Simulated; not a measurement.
**CH4AlFS: short molecular-dynamics run, by script**

How does CH4AlFS move over a short run? The task is a short molecular-dynamics run, for CH4AlFS. SMILES: C[S][AlH][F].

All numbers are computed with an electronic-structure code, driven from Python. Level of theory: PBE/6-31G.

### 1 The system

Bond lengths: C1–S2 1.794 Å, S2–Al3 2.245 Å, Al3–F4 1.805 Å, C1–H5 1.096 Å, C1–H6 1.186 Å, C1–H7 1.102 Å, Al3–H8 1.656 Å. Angles: C1–S2–Al3 93.1°, S2–C1–H5 112.5°, S2–C1–H6 107.9°, S2–C1–H7 113.1°, H5–C1–H6 104.9°, H5–C1–H7 111.9°, H6–C1–H7 105.8°, S2–Al3–F4 123.3°, S2–Al3–H8 120.9°, F4–Al3–H8 115.7°.

The script holds or builds the structure itself.

### 2 The script

The input, md.py:

```python
"""Molecular dynamics of one CH4AlFS molecule."""

import dft as az
from ase import Atoms
import numpy as np

atoms = Atoms(["C", "S", "Al", "F", "H", "H", "H", "H"], positions=[
    (-0.7055, 1.0722, -0.1679),
    (-1.0275, -0.5537, -0.8538),
    (0.8106, -1.4431, 0.0786),
    (0.8364, -2.147, 1.7404),
    (0.2106, 1.5216, -0.5669),
    (-1.5778, 1.7951, -0.5179),
    (-0.7249, 1.0892, 0.934),
    (2.2703, -1.3913, -0.7023),
])
geometry = az.Crystal.molecule_from_ase(atoms)

calc = geometry.calculation()
calc = calc.basis(gaussian="6-31G").functional("pbe")
symbols = [site.symbol for site in geometry.cartesian_sites]
start = np.array([site.position_ang for site in geometry.cartesian_sites], dtype=float)
rep = calc.relax(force_tolerance=0.02).run(threads=1, backend="cpu").report
end = np.array(rep["positions_ang"])
minimum = az.Crystal.molecule()
for symbol, place in zip(symbols, end):
    minimum = minimum.atom(symbol, place.tolist())

# dynamics from the relaxed geometry
calc = (
    minimum.calculation()
    .basis(gaussian="6-31G")
    .functional("pbe")
    .md("nve", timestep=0.5, steps=30, temperature=200, initial_velocities="maxwell_boltzmann", seed=70)
)
frames = []
outcome = calc.session().plan().execute(on_event=lambda e: frames.append(e["data"]) if e["event"] == "md_step" else None)
print("t (fs)   E_pot (eV)      E_kin (eV)   T (K)   d(0-1) (A)")
for f in frames[::2]:
    xyz = np.array(f["positions_ang"])
    print(f"{f['time_fs']:6.2f} {f['lagrangian_ev']:14.5f} {f['e_kin_ev']:10.5f} {f['temperature_k']:8.1f} {np.linalg.norm(xyz[0] - xyz[1]):9.4f}")
kept = np.array([f["conserved_ev"] for f in frames])
print(f"conserved energy moves by at most {1000 * np.ptp(kept):.3f} meV")
```

### 3 The input behind the calls

The engine receives this input (first run):

```yaml
crystal:
  periodic: [false, false, false]
  atoms:
    - { symbol: C, position_ang: [-0.7055, 1.0722, -0.1679] }
    - { symbol: S, position_ang: [-1.0275, -0.5537, -0.8538] }
    - { symbol: Al, position_ang: [0.8106, -1.4431, 0.0786] }
    - { symbol: F, position_ang: [0.8364, -2.147, 1.7404] }
    - { symbol: H, position_ang: [0.2106, 1.5216, -0.5669] }
    - { symbol: H, position_ang: [-1.5778, 1.7951, -0.5179] }
    - { symbol: H, position_ang: [-0.7249, 1.0892, 0.934] }
    - { symbol: H, position_ang: [2.2703, -1.3913, -0.7023] }
basis:
  gaussian:
    orbitals: "6-31G"
hamiltonian:
  xc: pbe
relax:
  f_tol: 0.02
```

### 4 Launch

Command:

```console
$ python md.py
```

What it wrote:

```text
t (fs)   E_pot (eV)      E_kin (eV)   T (K)   d(0-1) (A)
  0.00   -21238.65973    0.15511    200.0    1.9146
  1.00   -21238.64574    0.14134    182.2    1.9139
  2.00   -21238.61467    0.11060    142.6    1.9133
  3.00   -21238.58586    0.08196    105.7    1.9132
  4.00   -21238.57061    0.06668     86.0    1.9135
  5.00   -21238.56700    0.06290     81.1    1.9144
  6.00   -21238.56522    0.06101     78.7    1.9157
  7.00   -21238.56072    0.05668     73.1    1.9172
  8.00   -21238.56385    0.06005     77.4    1.9189
  9.00   -21238.58713    0.08317    107.2    1.9204
 10.00   -21238.62097    0.11656    150.3    1.9217
 11.00   -21238.63950    0.13489    173.9    1.9229
 12.00   -21238.63057    0.12617    162.7    1.9240
 13.00   -21238.60524    0.10116    130.4    1.9251
 14.00   -21238.58242    0.07850    101.2    1.9263
 15.00   -21238.57215    0.06815     87.9    1.9275
conserved energy moves by at most 0.815 meV
```

Run time: 1.9 min. Hardware: 1 thread of AMD EPYC 7B13 (Zen 3), shared host; peak memory 0.23 GiB.

### 5 What changed from run to run

The engine's inputs for the other runs:

Run 2, against run 1:

```diff
@@ -4,8 +4,8 @@
-    - { symbol: C, position_ang: [-0.7055, 1.0722, -0.1679] }
-    - { symbol: S, position_ang: [-1.0275, -0.5537, -0.8538] }
-    - { symbol: Al, position_ang: [0.8106, -1.4431, 0.0786] }
-    - { symbol: F, position_ang: [0.8364, -2.147, 1.7404] }
-    - { symbol: H, position_ang: [0.2106, 1.5216, -0.5669] }
-    - { symbol: H, position_ang: [-1.5778, 1.7951, -0.5179] }
-    - { symbol: H, position_ang: [-0.7249, 1.0892, 0.934] }
-    - { symbol: H, position_ang: [2.2703, -1.3913, -0.7023] }
+    - { symbol: C, position_ang: [-0.7020985857820052, 1.240440725893801, -0.21178929800319876] }
+    - { symbol: S, position_ang: [-1.1639504207513631, -0.48913173723202036, 0.4672356197642392] }
+    - { symbol: Al, position_ang: [0.8184736247362372, -1.5303559460316614, 0.26241057987043104] }
+    - { symbol: F, position_ang: [0.9235890588736592, -3.174637076410054, 0.7748341556888055] }
+    - { symbol: H, position_ang: [0.33360962835248, 1.2719350175797253, -0.5818805083202507] }
+    - { symbol: H, position_ang: [-1.3987104757895468, 1.461856186909716, -1.0304350108861495] }
+    - { symbol: H, position_ang: [-0.8312521315612471, 1.961114509361795, 0.6058193804424074] }
+    - { symbol: H, position_ang: [2.112539301921787, -0.7982216800713009, -0.3419949185562841] }
@@ -17,2 +17,7 @@
-relax:
-  f_tol: 0.02
+md:
+  timestep: 0.5
+  n_steps: 30
+  ensemble: nve
+  temperature: 200.0
+  initial_velocities: maxwell_boltzmann
+  seed: 70
```

### 6 The engine's runs

The 2 runs, in the order started:

```
run  kind of run  energy from run 1 (eV)  SCF cycles in all  CPU time (s)
  1   relaxation                  0.0000                187            59
  2     dynamics                  0.0876                216            57
```

### 7 Path of the relaxation of run 1

Relaxation path:

| step | E - E(step 1) (eV) | largest force component (eV/Å) |
| --- | --- | --- |
| 1 | 0.0000 | 3.4056 |
| 2 | -0.2851 | 1.7308 |
| 3 | -0.3443 | 0.4870 |
| 4 | -0.3544 | 0.4277 |
| 5 | -0.3695 | 0.1481 |
| 6 | -0.3973 | 0.1483 |
| 7 | -0.4152 | 0.1726 |
| 8 | -0.4433 | 0.1838 |
| 9 | -0.4850 | 0.4080 |
| 10 | -0.5298 | 0.5554 |
| 11 | -0.5865 | 0.1816 |
| 12 | -0.5985 | 0.0437 |
| 13 | -0.5961 | 0.1888 |
| 14 | -0.5998 | 0.0102 |
| 15 | -0.6001 | 0.0434 |
| 16 | -0.6006 | 0.0440 |
| 17 | -0.6015 | 0.0930 |
| 18 | -0.6019 | 0.0900 |
| 19 | -0.6026 | 0.0983 |
| 20 | -0.6028 | 0.0874 |
| 21 | -0.6043 | 0.0179 |
| 22 | -0.6048 | 0.0211 |
| 23 | -0.6046 | 0.1014 |
| 24 | -0.6039 | 0.0764 |
| 25 | -0.6051 | 0.0068 |
| 26 | -0.6054 | 0.0530 |
| 27 | -0.6055 | 0.0368 |
| 28 | -0.6056 | 0.0029 |

Step 1 is the start. Steps 13, 23, 24 were tried and not accepted.

Before: Bond lengths: C1–S2 1.794 Å, S2–Al3 2.245 Å, Al3–F4 1.805 Å, C1–H5 1.096 Å, C1–H6 1.186 Å, C1–H7 1.102 Å, Al3–H8 1.656 Å. Angles: C1–S2–Al3 93.1°, S2–C1–H5 112.5°, S2–C1–H6 107.9°, S2–C1–H7 113.1°, H5–C1–H6 104.9°, H5–C1–H7 111.9°, H6–C1–H7 105.8°, S2–Al3–F4 123.3°, S2–Al3–H8 120.9°, F4–Al3–H8 115.7°.

After: Bond lengths: C1–S2 1.915 Å, S2–Al3 2.249 Å, Al3–F4 1.725 Å, C1–H5 1.100 Å, C1–H6 1.097 Å, C1–H7 1.098 Å, Al3–H8 1.605 Å. Angles: C1–S2–Al3 100.0°, S2–C1–H5 111.9°, S2–C1–H6 107.1°, S2–C1–H7 107.5°, H5–C1–H6 109.9°, H5–C1–H7 110.0°, H6–C1–H7 110.4°, S2–Al3–F4 117.9°, S2–Al3–H8 122.3°, F4–Al3–H8 119.8°.

### 8 What the atoms did

Every 2 steps:

```
time (fs)  T (K)  change of potential energy (meV/atom)  change of conserved energy (meV/atom)  mean square move (Å²)
      0.0    200                                    0.0                                   0.00                 0.0000
      1.0    182                                    1.7                                   0.03                 0.0003
      2.0    143                                    5.6                                   0.07                 0.0011
      3.0    106                                    9.2                                   0.09                 0.0022
      4.0     86                                   11.1                                   0.09                 0.0032
      5.0     81                                   11.6                                   0.06                 0.0040
      6.0     79                                   11.8                                   0.05                 0.0046
      7.0     73                                   12.4                                   0.07                 0.0048
      8.0     77                                   12.0                                   0.10                 0.0048
      9.0    107                                    9.1                                   0.08                 0.0046
     10.0    150                                    4.8                                   0.03                 0.0044
     11.0    174                                    2.5                                   0.00                 0.0045
     12.0    163                                    3.6                                   0.03                 0.0050
     13.0    130                                    6.8                                   0.07                 0.0059
     14.0    101                                    9.7                                   0.09                 0.0069
     15.0     88                                   10.9                                   0.08                 0.0078
```

Positions (Å) and forces (eV/Å) at 15.0 fs:

```xyz
8

C    -0.748    1.285   -0.203   -0.202   -0.041    0.174
S    -1.144   -0.484    0.453   -0.129    0.075    0.052
Al    0.816   -1.552    0.257    0.286    0.178   -0.205
F     0.928   -3.179    0.794   -0.095   -0.231    0.117
H     0.316    1.364   -0.480   -0.233   -0.088   -0.606
H    -1.505    1.473   -1.017    0.956    0.073    0.638
H    -0.849    1.965    0.662   -0.461   -0.049   -0.210
H     2.158   -0.932   -0.389   -0.122    0.083    0.039
```

### 9 Outcome

```
                              quantity            value
                         runs compared                2
      moves of the relaxation of run 1               24
                energy gained in run 1         0.606 eV
 last largest force component of run 1      0.0029 eV/Å
                     length of the run  30 steps, 15 fs
         mean temperature, second half            123 K
                         farthest move           0.15 Å
largest change of the conserved energy    0.10 meV/atom
```

Run 1: The relaxation took 24 moves; the largest shift is 1.413 Å, of atom 4 (F). So large a move can change the bonding: the results belong to the relaxed structure. The temperature swings between 73 and 200 K, with a mean of 123 K in the second half; from a start near a minimum about half of the kinetic energy passes into potential energy. The conserved energy stays within 0.10 meV/atom, so the time step holds. 15 fs show the first vibrations only, not equilibrium. What to keep in mind:
- The trajectory is only some femtoseconds long, and gives no averages; where the script doesn't relax first, it starts from a rough generated geometry.
- The temperature counts the internal degrees of freedom alone.
